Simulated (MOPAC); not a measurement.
# CSeS (carbo selenide): PM6

Aim: the adiabatic ionisation energy of CSeS (carbo selenide) at PM6, from 2 runs. 

Program for the calculation: MOPAC 23.2.5.

6 further runs of the same task are left out: 6 set aside as unsound or not needed.

## 1. The structure to begin with

CSeS: 3 atoms, total charge 0, spin state singlet. SMILES: `S=C=[Se]`. All atoms were displaced at random from a relaxed shape. The run starts from this shape.

Bond lengths: S1–C2 1.566 Å, C2–Se3 1.654 Å. Angles: S1–C2–Se3 179.5°.

## 2. A geometry optimisation at PM6

csse.mop

```
PM6 EF MULLIK DISP CYCLES=300 BONDS GNORM=0.02 AUX(PRECISION=6) T=10M THREADS=1
PM6 optimise
S=C=[Se]
S      1.140899 +1    -0.988053 +1     0.502477 +1
C      0.021406 +1    -0.011120 +1     0.008663 +1
Se    -1.168343 +1     1.009998 +1    -0.517538 +1
```

On the command line:

```sh
mopac csse.mop
```

csse.out:

```text
MOPAC v23.2.5
PM6 CALCULATION RESULTS
[...]
 *  GNORM      - EXIT WHEN GRADIENT NORM DROPS BELOW 0.020
[...]
           Empirical Formula: C S Se  =     3 atoms
      MOLECULAR POINT GROUP   :   C2v
[...]
 CYCLE:     1 TIME:   0.000 TIME LEFT: 10.00M  GRAD.:    69.970 HEAT:  54.74102
[...]
 CYCLE:    17 TIME:   0.000 TIME LEFT: 10.00M  GRAD.:     0.038 HEAT:  53.63685
[...]
     SCF FIELD WAS ACHIEVED
[...]
                              SUM =         53.63685 KCAL/MOL = FINAL HEAT OF FORMATION
          TOTAL ENERGY            =       -436.53759 EV
          ELECTRONIC ENERGY       =       -894.23392 EV
          CORE-CORE REPULSION     =        457.69633 EV
          COSMO AREA              =        102.66 SQUARE ANGSTROMS
          COSMO VOLUME            =         87.33 CUBIC ANGSTROMS
          GRADIENT NORM           =          0.03776          =       0.02180 PER ATOM
          IONIZATION POTENTIAL    =          8.966238 EV
          HOMO LUMO ENERGIES (EV) =         -8.966 -1.457
          NO. OF FILLED LEVELS    =          8
          MOLECULAR WEIGHT        =        123.0310         POINT GROUP:  C*v
[...]
                             CARTESIAN COORDINATES
   1    S        1.139957147    -0.985081655     0.502236859
   2    C        0.041243219    -0.034947132     0.016881825
   3   Se       -1.175479745     1.017397688    -0.520590481
           Empirical Formula: C S Se  =     3 atoms
      MOLECULAR POINT GROUP   :   C*v
[...]
              NET ATOMIC CHARGES AND DIPOLE CONTRIBUTIONS
  ATOM NO.   TYPE          CHARGE      No. of ELECS.   s-Pop       p-Pop       d-Pop
    1          S          -0.030197        6.0302     1.94577     3.93802     0.14641
    2          C           0.018790        3.9812     1.23945     2.74176
    3         Se           0.011407        5.9886     1.99072     3.99787
 DIPOLE           X         Y         Z       TOTAL
 POINT-CHG.    -0.226     0.195    -0.100     0.315
 HYBRID         1.168    -1.010     0.516     1.628
 SUM            0.942    -0.814     0.416     1.313
[...]
 * JOB ENDED NORMALLY *
[...]
```

It took 0.06 s on 1 thread of Arm Neoverse N1, shared host.

Step by step:

```
step  energy from the first frame kept (eV)  largest force (eV/Å)
   0                                 0.0000                2.4660
   1                                -0.0336                1.3533
   2                                -0.0474                0.1764
   3                                -0.0478                0.0605
   4                                -0.0479                0.0049
   5                                -0.0479                0.0013
   6                                -0.0479                0.0012
   7                                -0.0479                0.0012
   8                                -0.0479                0.0012
   9                                -0.0479                0.0013
  10                                -0.0479                0.0012
  11                                -0.0479                0.0012
  12                                -0.0479                0.0012
  13                                -0.0479                0.0012
  14                                -0.0479                0.0012
  15                                -0.0479                0.0019
  16                                -0.0479                0.0013
```

After the run. Bond lengths: S1–C2 1.532 Å, C2–Se3 1.696 Å. Angles: S1–C2–Se3 180.0°.

## 3. The doublet cation: a geometry optimisation at PM6

input.mop

```
PM6 CYCLES=300 GNORM=0.05 CHARGE=1 UHF DISP DOUBLET AUX(PRECISION=9) THREADS=1
job CSSe

S 1.139957 1 -0.985082 1 0.502237 1
C 0.041243 1 -0.034947 1 0.016882 1
Se -1.175480 1 1.017398 1 -0.520590 1
```

On the command line:

```sh
mopac input.mop
```

input.out:

```text
MOPAC v23.2.5
PM6 CALCULATION RESULTS
[...]
 *  GNORM      - EXIT WHEN GRADIENT NORM DROPS BELOW 0.050
[...]
           Empirical Formula: C S Se  =     3 atoms
      MOLECULAR POINT GROUP   :   C*v
[...]
 CYCLE:     1 TIME:   0.008 TIME LEFT:  2.00D  GRAD.:    61.389 HEAT:  252.1027
[...]
 CYCLE:     7 TIME:   0.000 TIME LEFT:  2.00D  GRAD.:     0.041 HEAT:  250.8419
[...]
     SCF FIELD WAS ACHIEVED
[...]
                              SUM =        250.84188 KCAL/MOL = FINAL HEAT OF FORMATION
          TOTAL ENERGY            =       -427.98597 EV
          ELECTRONIC ENERGY       =       -887.14642 EV
          CORE-CORE REPULSION     =        459.16045 EV
          COSMO AREA              =        102.54 SQUARE ANGSTROMS
          COSMO VOLUME            =         87.27 CUBIC ANGSTROMS
          GRADIENT NORM           =          0.04091          =       0.02362 PER ATOM
          IONIZATION POTENTIAL    =         13.459736 EV
          ALPHA SOMO LUMO (EV)    =        -14.241 -6.469
          BETA  SOMO LUMO (EV)    =        -13.460 -8.188
          NO. OF ALPHA ELECTRONS  =          8
          NO. OF BETA  ELECTRONS  =          7
          MOLECULAR WEIGHT        =        123.0310         POINT GROUP:  C*v
[...]
                             CARTESIAN COORDINATES
   1    S        1.134361169    -0.980297328     0.499760520
   2    C        0.069899636    -0.059742128     0.029539877
   3   Se       -1.183090955     1.024019767    -0.523948792
           Empirical Formula: C S Se  =     3 atoms
      MOLECULAR POINT GROUP   :   C*v
[...]
              NET ATOMIC CHARGES AND DIPOLE CONTRIBUTIONS
  ATOM NO.   TYPE          CHARGE      No. of ELECS.   s-Pop       p-Pop       d-Pop
    1          S           0.588612        5.4114     1.92822     3.28947     0.19371
    2          C          -0.189319        4.1893     1.23258     2.95674
    3         Se           0.600706        5.3993     1.98949     3.40980
 DIPOLE           X         Y         Z       TOTAL
 POINT-CHG.     1.924    -1.664     0.850     2.682
 HYBRID         1.202    -1.040     0.531     1.676
 SUM            3.127    -2.704     1.381     4.358
[...]
                    (S**2)  =    0.846674
[...]
 * JOB ENDED NORMALLY *
[...]
```

Wall time 0.06 s (1 thread of Arm Neoverse N1, shared host).

Step by step:

```
step  energy from the first frame kept (eV)  largest force (eV/Å)
   0                                 0.0000                2.1629
   1                                -0.0521                0.4339
   2                                -0.0544                0.1321
   3                                -0.0546                0.0269
   4                                -0.0547                0.0126
   5                                -0.0547                0.0060
   6                                -0.0547                0.0012
```

After the run. Bond lengths: S1–C2 1.484 Å, C2–Se3 1.747 Å. Angles: S1–C2–Se3 180.0°.

## 4. Results

Level: PM6.

```
                                                               quantity           value
                                    run 1, PM6: total energy at the end    -16.04246 Eh
                                              run 1, PM6: dipole moment          1.31 D
                                                run 1, PM6: HOMO energy        -8.97 eV
                                                run 1, PM6: LUMO energy        -1.46 eV
                                              run 1, PM6: HOMO–LUMO gap         7.51 eV
                                          run 1, PM6: heat of formation   53.6 kcal/mol
                                doublet cation: total energy at the end    -15.72819 Eh
                             doublet cation: HOMO energy (over α and β)       -13.46 eV
                             doublet cation: LUMO energy (over α and β)        -8.19 eV
                                      doublet cation: heat of formation  250.8 kcal/mol
                                                   doublet cation: ⟨S²⟩           0.847
adiabatic ionisation energy (to the doublet cation, no zero-point term)        8.552 eV
```

**Reading.** The adiabatic ionisation energy (to the doublet cation, no zero-point term) is 8.55 eV (197 kcal/mol). The optimisation (run 1, PM6) took 16 steps and changed the energy by -0.048 eV. Mulliken charges (run 1, PM6) run from -0.06 on S1 to +0.05 on C2. The optimisation (doublet cation) took 6 steps and changed the energy by -0.055 eV.
